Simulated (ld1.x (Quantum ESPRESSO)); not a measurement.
# Pseudopotential generation for Nb: TM, LDA (PW92), part 2 of 2

Task: generate the file, and judge it by its errors in other configurations, its logarithmic derivatives, its ghosts and its cutoff.

ld1.x (Quantum ESPRESSO) 7.5; LDA (PW92), scalar-relativistic. Earlier steps stand in the parts before.

### 3 Testing the new file in other configurations

Nb.test.in

```
 &input
   title='Nb', zed=41., rel=1, dft='PW', iswitch=2,
   config='[Kr] 4d4 5s0 5p0'
 /
 &test
   file_pseudo='Nb.UPF', nconf=10,
   configts(1)='4d4 5s0 5p0',
   configts(2)='4d4 5s1 5p0',
   configts(3)='4d3 5s0 5p0',
   configts(4)='4d2 5s0 5p0',
   configts(5)='4d4.5 5s0.5 5p0',
   configts(6)='4d4 5s0 5p1',
   configts(7)='4d1 5s0 5p0',
   configts(8)='4d5 5s0 5p0',
   configts(9)='4d4 5s0 5p0', lsdts(9)=1,
   configts(10)='4d4 5s1 5p0', lsdts(10)=1
 /
```

On the command line:

```
$ ld1.x < Nb.test.in > Nb.test.out
```

Nb.test.out, the pseudopotential blocks, each with the warnings that came before it:

```text
     ---------------------- Testing the pseudopotential ----------------------

     Nb
     scalar relativistic calculation

     atomic number is 41.00   valence charge is  5.00
     dft =PW   lsd =0 sic =0 latt =0  beta=0.20 tr2=1.0E-14
     mesh =1227 r(mesh) = 100.62774 xmin = -7.00 dx = 0.01250

     n l     nl             e AE (Ry)        e PS (Ry)    De AE-PS (Ry)
     3 2     4D   1( 4.00)       -0.70169       -0.70169       -0.00000
     1 0     5S   1( 0.00)       -0.71483       -0.71483        0.00000
     2 1     5P   1( 0.00)       -0.43445       -0.43445        0.00000

     eps = 6.1E-17  iter =  9

     Etot =   -7630.583798 Ry,   -3815.291899 Ha, -103819.381499 eV
     Etotps =    -9.177985 Ry,      -4.588992 Ha,    -124.872842 eV

     Ekin =      12.690922 Ry,       6.345461 Ha,     172.668789 eV
     Encl =     -26.653711 Ry,     -13.326856 Ha,    -362.642216 eV
     Ehrt =       7.066428 Ry,       3.533214 Ha,      96.143644 eV
     Ecxc =      -2.281623 Ry,      -1.140811 Ha,     -31.043059 eV

     ---------------------- End of pseudopotential test ----------------------

     ---------------------- Testing the pseudopotential ----------------------

     Nb
     scalar relativistic calculation

     atomic number is 41.00   valence charge is  5.00
     dft =PW   lsd =0 sic =0 latt =0  beta=0.20 tr2=1.0E-14
     mesh =1227 r(mesh) = 100.62774 xmin = -7.00 dx = 0.01250

     n l     nl             e AE (Ry)        e PS (Ry)    De AE-PS (Ry)
     3 2     4D   1( 4.00)       -0.23575       -0.23770        0.00195
     1 0     5S   1( 1.00)       -0.30832       -0.30943        0.00111
     2 1     5P   1( 0.00)       -0.08972       -0.08970       -0.00002

     eps = 2.9E-15  iter = 13

     Etot =   -7631.091569 Ry,   -3815.545785 Ha, -103826.290084 eV
     Etotps =    -9.686714 Ry,      -4.843357 Ha,    -131.794461 eV
     dEtot_ae =      -0.507772 Ry
     dEtot_ps =      -0.508730 Ry,   Delta E=       0.000958 Ry

     Ekin =      12.058401 Ry,       6.029200 Ha,     164.062897 eV
     Encl =     -28.710691 Ry,     -14.355345 Ha,    -390.628847 eV
     Ehrt =       9.209169 Ry,       4.604584 Ha,     125.297125 eV
     Ecxc =      -2.574305 Ry,      -1.287153 Ha,     -35.025206 eV
     Epseu=       0.330712 Ry,       0.165356 Ha,       4.499569 eV

     ---------------------- End of pseudopotential test ----------------------

     Warning: n=2, l=1 expected 0 nodes, found 1
     ---------------------- Testing the pseudopotential ----------------------

     Nb
     scalar relativistic calculation

     atomic number is 41.00   valence charge is  5.00
     dft =PW   lsd =0 sic =0 latt =0  beta=0.20 tr2=1.0E-14
     mesh =1227 r(mesh) = 100.62774 xmin = -7.00 dx = 0.01250

     n l     nl             e AE (Ry)        e PS (Ry)    De AE-PS (Ry)
     3 2     4D   1( 3.00)       -1.42025       -1.42075        0.00050
     1 0     5S   1( 0.00)       -1.26362       -1.25824       -0.00538  !
     2 1     5P   1( 0.00)       -0.90638       -0.90638        0.00000

     eps = 7.3E-15  iter = 11

     Etot =   -7629.534689 Ry,   -3814.767344 Ha, -103805.107646 eV
     Etotps =    -8.128755 Ry,      -4.064378 Ha,    -110.597348 eV
     dEtot_ae =       1.049109 Ry
     dEtot_ps =       1.049230 Ry,   Delta E=      -0.000121 Ry

     Ekin =      11.007760 Ry,       5.503880 Ha,     149.768198 eV
     Encl =     -21.803526 Ry,     -10.901763 Ha,    -296.652084 eV
     Ehrt =       4.391986 Ry,       2.195993 Ha,      59.756017 eV
     Ecxc =      -1.724975 Ry,      -0.862487 Ha,     -23.469478 eV

     ---------------------- End of pseudopotential test ----------------------

     Warning: n=1, l=0 expected 0 nodes, found 1
     ---------------------- Testing the pseudopotential ----------------------

     Nb
     scalar relativistic calculation

     atomic number is 41.00   valence charge is  5.00
     dft =PW   lsd =0 sic =0 latt =0  beta=0.20 tr2=1.0E-14
     mesh =1227 r(mesh) = 100.62774 xmin = -7.00 dx = 0.01250

     n l     nl             e AE (Ry)        e PS (Ry)    De AE-PS (Ry)
     3 2     4D   1( 2.00)       -2.26320       -2.26063       -0.00256
     1 0     5S   1( 0.00)       -1.89119       -1.89119        0.00000
     2 1     5P   1( 0.00)       -1.46184       -1.46184        0.00000

     eps = 1.9E-15  iter = 10

     Etot =   -7627.702050 Ry,   -3813.851025 Ha, -103780.173321 eV
     Etotps =    -6.296201 Ry,      -3.148100 Ha,     -85.664178 eV
     dEtot_ae =       2.881748 Ry
     dEtot_ps =       2.881784 Ry,   Delta E=      -0.000036 Ry

     Ekin =       8.288719 Ry,       4.144359 Ha,     112.773767 eV
     Encl =     -15.597764 Ry,      -7.798882 Ha,    -212.218391 eV
     Ehrt =       2.108011 Ry,       1.054005 Ha,      28.680946 eV
     Ecxc =      -1.095167 Ry,      -0.547583 Ha,     -14.900500 eV

     ---------------------- End of pseudopotential test ----------------------

     ---------------------- Testing the pseudopotential ----------------------

     Nb
     scalar relativistic calculation

     atomic number is 41.00   valence charge is  5.00
     dft =PW   lsd =0 sic =0 latt =0  beta=0.20 tr2=1.0E-14
     mesh =1227 r(mesh) = 100.62774 xmin = -7.00 dx = 0.01250

     n l     nl             e AE (Ry)        e PS (Ry)    De AE-PS (Ry)
     3 2     4D   1( 4.50)       -0.19055       -0.19156        0.00102
     1 0     5S   1( 0.50)       -0.28849       -0.29007        0.00158
     2 1     5P   1( 0.00)       -0.08024       -0.08072        0.00048

     eps = 7.5E-15  iter = 14

     Etot =   -7631.048792 Ry,   -3815.524396 Ha, -103825.708076 eV
     Etotps =    -9.643921 Ry,      -4.821960 Ha,    -131.212224 eV
     dEtot_ae =      -0.464995 Ry
     dEtot_ps =      -0.465936 Ry,   Delta E=       0.000941 Ry

     Ekin =      12.768234 Ry,       6.384117 Ha,     173.720674 eV
     Encl =     -29.370120 Ry,     -14.685060 Ha,    -399.600841 eV
     Ehrt =       9.438847 Ry,       4.719424 Ha,     128.422056 eV
     Ecxc =      -2.635984 Ry,      -1.317992 Ha,     -35.864391 eV
     Epseu=       0.155103 Ry,       0.077551 Ha,       2.110278 eV

     ---------------------- End of pseudopotential test ----------------------

     ---------------------- Testing the pseudopotential ----------------------

     Nb
     scalar relativistic calculation

     atomic number is 41.00   valence charge is  5.00
     dft =PW   lsd =0 sic =0 latt =0  beta=0.20 tr2=1.0E-14
     mesh =1227 r(mesh) = 100.62774 xmin = -7.00 dx = 0.01250

     n l     nl             e AE (Ry)        e PS (Ry)    De AE-PS (Ry)
     3 2     4D   1( 4.00)       -0.31909       -0.32091        0.00183
     1 0     5S   1( 0.00)       -0.36895       -0.36945        0.00050
     2 1     5P   1( 1.00)       -0.13876       -0.13871       -0.00005

     eps = 6.5E-15  iter = 12

     Etot =   -7630.867760 Ry,   -3815.433880 Ha, -103823.245010 eV
     Etotps =    -9.462029 Ry,      -4.731015 Ha,    -128.737468 eV
     dEtot_ae =      -0.283963 Ry
     dEtot_ps =      -0.284045 Ry,   Delta E=       0.000082 Ry

     Ekin =      12.477783 Ry,       6.238891 Ha,     169.768882 eV
     Encl =     -28.367673 Ry,     -14.183836 Ha,    -385.961849 eV
     Ehrt =       8.795693 Ry,       4.397846 Ha,     119.671495 eV
     Ecxc =      -2.486088 Ry,      -1.243044 Ha,     -33.824956 eV
     Epseu=       0.118256 Ry,       0.059128 Ha,       1.608960 eV

     ---------------------- End of pseudopotential test ----------------------

     ---------------------- Testing the pseudopotential ----------------------

     Nb
     scalar relativistic calculation

     atomic number is 41.00   valence charge is  5.00
     dft =PW   lsd =0 sic =0 latt =0  beta=0.20 tr2=1.0E-14
     mesh =1227 r(mesh) = 100.62774 xmin = -7.00 dx = 0.01250

     n l     nl             e AE (Ry)        e PS (Ry)    De AE-PS (Ry)
     3 2     4D   1( 1.00)       -3.20403       -3.16756       -0.03647  !
     1 0     5S   1( 0.00)       -2.58186       -2.58186        0.00000
     2 1     5P   1( 0.00)       -2.08500       -2.08500        0.00000

     eps = 8.3E-15  iter =  5

     Etot =   -7624.975918 Ry,   -3812.487959 Ha, -103743.082417 eV
     Etotps =    -3.584515 Ry,      -1.792257 Ha,     -48.769809 eV
     dEtot_ae =       5.607879 Ry
     dEtot_ps =       5.593470 Ry,   Delta E=       0.014409 Ry

     Ekin =       4.577559 Ry,       2.288779 Ha,      62.280862 eV
     Encl =      -8.251250 Ry,      -4.125625 Ha,    -112.263973 eV
     Ehrt =       0.559319 Ry,       0.279660 Ha,       7.609929 eV
     Ecxc =      -0.470143 Ry,      -0.235072 Ha,      -6.396626 eV

     ---------------------- End of pseudopotential test ----------------------

     ---------------------- Testing the pseudopotential ----------------------

     Nb
     scalar relativistic calculation

     atomic number is 41.00   valence charge is  5.00
     dft =PW   lsd =0 sic =0 latt =0  beta=0.20 tr2=1.0E-14
     mesh =1227 r(mesh) = 100.62774 xmin = -7.00 dx = 0.01250

     n l     nl             e AE (Ry)        e PS (Ry)    De AE-PS (Ry)
     3 2     4D   1( 5.00)       -0.15413       -0.15483        0.00070
     1 0     5S   1( 0.00)       -0.27246       -0.27471        0.00225
     2 1     5P   1( 0.00)       -0.07346       -0.07449        0.00103

     eps = 5.3E-15  iter = 11

     Etot =   -7630.994586 Ry,   -3815.497293 Ha, -103824.970554 eV
     Etotps =    -9.589110 Ry,      -4.794555 Ha,    -130.466486 eV
     dEtot_ae =      -0.410788 Ry
     dEtot_ps =      -0.411125 Ry,   Delta E=       0.000337 Ry

     Ekin =      13.379953 Ry,       6.689976 Ha,     182.043533 eV
     Encl =     -29.913629 Ry,     -14.956814 Ha,    -406.995655 eV
     Ehrt =       9.633590 Ry,       4.816795 Ha,     131.071667 eV
     Ecxc =      -2.689024 Ry,      -1.344512 Ha,     -36.586031 eV

     ---------------------- End of pseudopotential test ----------------------

     ---------------------- Testing the pseudopotential ----------------------

     Nb
     scalar relativistic calculation

     atomic number is 41.00   valence charge is  5.00
     dft =PW   lsd =1 sic =0 latt =0  beta=0.20 tr2=1.0E-14
     mesh =1227 r(mesh) = 100.62774 xmin = -7.00 dx = 0.01250

     n l     nl             e AE (Ry)        e PS (Ry)    De AE-PS (Ry)
     3 2     4D   1( 4.00)       -0.75537       -0.77516        0.01979  !
     1 0     5S   1( 0.00)       -0.75062       -0.74617       -0.00445
     2 1     5P   1( 0.00)       -0.45597       -0.44985       -0.00612  !
     3 2     4D   2( 0.00)       -0.58853       -0.32639       -0.26214  !
     1 0     5S   2( 0.00)       -0.63174       -0.54484       -0.08690  !
     2 1     5P   2( 0.00)       -0.37753       -0.33315       -0.04438  !

     eps = 5.0E-16  iter = 11

     Etot =   -7630.747320 Ry,   -3815.373660 Ha, -103821.606336 eV
     Etotps =    -9.519914 Ry,      -4.759957 Ha,    -129.525022 eV
     dEtot_ae =      -0.163523 Ry
     dEtot_ps =      -0.341929 Ry,   Delta E=       0.178406 Ry

     Ekin =      13.239133 Ry,       6.619566 Ha,     180.127578 eV
     Encl =     -27.343858 Ry,     -13.671929 Ha,    -372.032146 eV
     Ehrt =       7.281275 Ry,       3.640637 Ha,      99.066786 eV
     Ecxc =      -2.696462 Ry,      -1.348231 Ha,     -36.687240 eV

     ---------------------- End of pseudopotential test ----------------------

     ---------------------- Testing the pseudopotential ----------------------

     Nb
     scalar relativistic calculation

     atomic number is 41.00   valence charge is  5.00
     dft =PW   lsd =1 sic =0 latt =0  beta=0.20 tr2=1.0E-14
     mesh =1227 r(mesh) = 100.62774 xmin = -7.00 dx = 0.01250

     n l     nl             e AE (Ry)        e PS (Ry)    De AE-PS (Ry)
     3 2     4D   1( 4.00)       -0.28007       -0.29579        0.01572  !
     1 0     5S   1( 1.00)       -0.34314       -0.33844       -0.00470
     2 1     5P   1( 0.00)       -0.10784       -0.10293       -0.00491
     3 2     4D   2( 0.00)       -0.10725       -0.03218       -0.07508  !
     1 0     5S   2( 0.00)       -0.20441       -0.13755       -0.06687  !
     2 1     5P   2( 0.00)       -0.03045       -0.01255       -0.01790  !

     eps = 2.3E-15  iter = 11

     Etot =   -7631.291379 Ry,   -3815.645689 Ha, -103829.008629 eV
     Etotps =   -10.059854 Ry,      -5.029927 Ha,    -136.871287 eV
     dEtot_ae =      -0.707581 Ry
     dEtot_ps =      -0.881869 Ry,   Delta E=       0.174288 Ry

     Ekin =      12.582341 Ry,       6.291170 Ha,     171.191470 eV
     Encl =     -29.478900 Ry,     -14.739450 Ha,    -401.080866 eV
     Ehrt =       9.505962 Ry,       4.752981 Ha,     129.335200 eV
     Ecxc =      -3.031533 Ry,      -1.515767 Ha,     -41.246111 eV
     Epseu=       0.362276 Ry,       0.181138 Ha,       4.929020 eV

     ---------------------- End of pseudopotential test ----------------------
```

Excitation and ionisation energies from 4d4 5s0 5p0, with the error of the potential. Spin-polarised rows fill open shells by Hund's rule and count from the unpolarised reference. A star marks tests that logged a warning.

```tsv
valence configuration	charge	ΔE all-electron (eV)	error AE − PS (meV)
4d4 5s1 5p0	0	-6.909	+13
4d3 5s0 5p0 *	+2	14.274	-1.6
4d2 5s0 5p0 *	+3	39.208	-0.5
4d4.5 5s0.5 5p0	0	-6.327	+13
4d4 5s0 5p1	0	-3.864	+1.1
4d1 5s0 5p0	+4	76.299	+196
4d5 5s0 5p0	0	-5.589	+4.6
4d4 5s0 5p0 (spin-polarised)	+1	-2.225	+2427
4d4 5s1 5p0 (spin-polarised)	0	-9.627	+2371
```

### 4 Scattering by logarithmic derivatives

Taken from the files of the generation run. The phase is arctan(r·u′/u) with u = r·R, unwrapped, with energies in Ry. A pole is an energy at which the radial function vanishes at the test radius. The pseudo phase is shifted by a multiple of π to meet the all-electron one at the reference energy. Levels narrower than the energy grid can be missing from the poles. The last column is the largest difference on the grid between −1 and +1 Ry.

```tsv
channel	radius (bohr)	reference (Ry)	poles AE	poles PS	window around the reference with phases within 0.05 rad (Ry)	largest difference near zero (rad)
s	3.83	-0.71	-0.10, 3.77	-0.11, 2.50	below 0.7	0.073
p	3.83	-0.43	0.56, 4.59	-1.63, 0.55, 3.92	-1.6 to 1.6	0.007
d	3.83	-0.70	-0.59, 1.92	-0.59, 1.93	below 3.6	0.008
```

Phases (rad) along the scan:

| E (Ry) | s AE | s PS | p AE | p PS |
| --- | --- | --- | --- | --- |
| -3.00 | 1.389 | 1.389 | 1.447 | 4.538 |
| -2.52 | 1.363 | 1.362 | 1.379 | 4.516 |
| -2.04 | 1.318 | 1.318 | 1.345 | 4.480 |
| -1.56 | 1.225 | 1.224 | 1.288 | 1.315 |
| -1.08 | 0.843 | 0.841 | 1.158 | 1.161 |
| -0.60 | -1.194 | -1.194 | 0.553 | 0.554 |
| -0.12 | -1.564 | -1.569 | -1.198 | -1.198 |
| 0.36 | -1.692 | -1.707 | -1.513 | -1.516 |
| 0.84 | -1.829 | -1.902 | -1.630 | -1.637 |
| 1.32 | -2.209 | -3.233 | -1.730 | -1.753 |
| 1.80 | -3.927 | -4.489 | -1.907 | -2.033 |
| 2.28 | -4.467 | -4.666 | -2.796 | -3.872 |
| 2.76 | -4.601 | -4.761 | -4.304 | -4.500 |
| 3.24 | -4.665 | -4.883 | -4.546 | -4.629 |
| 3.72 | -4.709 | -5.422 | -4.633 | -4.692 |
| 4.20 | -4.745 | -7.486 | -4.682 | -4.739 |
| 4.68 | -4.784 | -7.716 | -4.719 | -4.786 |

### 5 Cutoff and ghost test in a Bessel basis

This step uses the generator's waves and projectors in a separate script. Basis: spherical Bessel functions vanishing at 20 bohr, q² up to the cutoff; potential fixed at the reference.

All-electron valence levels (Ry): 5s -0.7148, 5p -0.4345, 4d -0.7017. The lowest levels of each channel (Ry) by cutoff; the last column sums, over occupied levels, occupation times the distance from the level at 400 Ry. A positive value at high cutoff is not a bound level.

| cutoff (Ry) | s #1 | s #2 | p #1 | p #2 | d #1 | f #1 | Σ f·Δε (mRy) |
| --- | --- | --- | --- | --- | --- | --- | --- |
| 8 | -3.3668 | -0.7105 | -0.4345 | -0.1361 | -0.4372 | -0.0584 | 1058.0 |
| 12 | -4.4813 | -0.7141 | -0.8094 | -0.4344 | -0.5441 | -0.0584 | 630.4 |
| 18 | -4.9154 | -0.7145 | -1.3998 | -0.4345 | -0.6454 | -0.0584 | 225.0 |
| 30 | -4.9901 | -0.7148 | -1.6190 | -0.4345 | -0.6965 | -0.0585 | 20.7 |
| 35 | -4.9927 | -0.7148 | -1.6277 | -0.4345 | -0.7006 | -0.0585 | 4.6 |
| 40 | -4.9930 | -0.7148 | -1.6289 | -0.4345 | -0.7015 | -0.0585 | 0.7 |
| 50 | -4.9934 | -0.7148 | -1.6292 | -0.4345 | -0.7016 | -0.0585 | 0.2 |
| 400 | -4.9942 | -0.7148 | -1.6296 | -0.4345 | -0.7017 | -0.0585 | 0.0 |

The sum stays within 10 mRy from 35 Ry and within 1 mRy from 40 Ry. The sum leaves out empty levels, which can need more. Ghost test: ghost states, bound below the all-electron valence or empty levels of the same l: s at -67.9 eV, p at -22.2 eV.

### 6 What came out

The summary covers parts 1 to 2.

| quantity | value |
| --- | --- |
| cutoffs for 10 and 1 mRy, occupied levels | 35 Ry and 40 Ry |
| bound ghosts | s at -67.95 eV, p at -22.17 eV |
| largest test error (AE − PS), unpolarised tests | +196 meV, for 4d1 5s0 5p0 |
| largest phase difference near zero energy, channels read | 0.073 rad |

In words: A bound ghost (s, p) makes it unfit for use: electrons can fall into a state that the atom doesn't have. Close by lies the frozen 4s level (-65.0 eV). The worst unpolarised test, 4d1 5s0 5p0, is off by 196 meV on 76.3 eV; by total energies transferability rates as fair for so large an energy. That test lies far up in energy; among those under 40 eV, nearer to bonding, the largest error is 13 meV. The spin-polarised tests miss by far more, up to 2427 meV (4d4 5s0 5p0). The potential is soft on the atom at that tolerance: the looser tolerance needs 35 Ry. Of the channels read, s scatters worst near zero energy, by up to 0.07 rad. The pseudo curves have a pole with no partner nearby in the atom's: p at -1.63 Ry. All of this concerns the isolated atom, not yet a solid.

Run time: the calculation behind this took 1.8 s of wall time on one thread of Arm Neoverse V1. The machine was shared, so the time is rough.
